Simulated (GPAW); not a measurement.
MoSe:

```xyz
2
Lattice="0.0000 2.8929 2.8929 2.8929 0.0000 2.8929 2.8929 2.8929 0.0000" Properties=species:S:1:pos:R:3 pbc="T T T"
Mo    0.0000    0.0000    0.0000
Se    2.8929    2.8929    2.8929
```

The cell was built by a generator and needn't be a form met in nature.

```yaml
Program: GPAW 26.7.0
Task: relaxation of cell and atoms
Functional: PBE
Dispersion: D3
Potentials_or_basis: GPAW PAW data sets (gpaw-data 1.2.1)
Cutoff: 600 eV
Basis: pw
k_mesh: 8 × 8 × 8
Occupations: fermi-dirac, width 0.05 eV
Spin: no spin polarisation
```

At the start: pressure -22.2 GPa; volume 24.21 Å³/atom.

Question: How do energy, volume and symmetry change on relaxing?

Answer: Over 5 steps the energy falls by 560.6 meV/atom and the volume is 17.42 Å³/atom (-28.1 %); space group Fm-3m (No. 225, to 0.05 Å).

Step by step:
| step | energy change (eV) | largest force (eV/Å) | pressure (GPa) | volume (Å³) |
| --- | --- | --- | --- | --- |
| 1 | 0.0000 | 0.0000 | -22.20 | 48.42 |
| 2 | -0.4527 | 0.0000 | -20.57 | 45.06 |
| 3 | -1.0929 | 0.0000 | 6.63 | 33.38 |
| 4 | -1.1171 | 0.0000 | -2.23 | 35.37 |
| 5 | -1.1212 | 0.0000 | -0.13 | 34.84 |

Final structure:
```yaml
crystal:
  lattice:
    - [0.00000, 2.59221, 2.59221]
    - [2.59221, 0.00000, 2.59221]
    - [2.59221, 2.59221, 0.00000]
  atoms:
    - { symbol: Mo, position: [0.00000, 0.00000, 0.00000] }
    - { symbol: Se, position: [0.50000, 0.50000, 0.50000] }
```

Caveat: the real-space grid changes only in steps as the cell moves; the volume moved by over 15 % at a fixed basis, so the end points are rough; pairwise dispersion overbinds metals, which lowers pressure and volume.

The PBE+D3 cell relaxation behind this (2 atoms in its input) needed 36 s of wall time on one thread of AMD EPYC 9R45 (Zen 5). The host was shared with other jobs, which can slow a run.
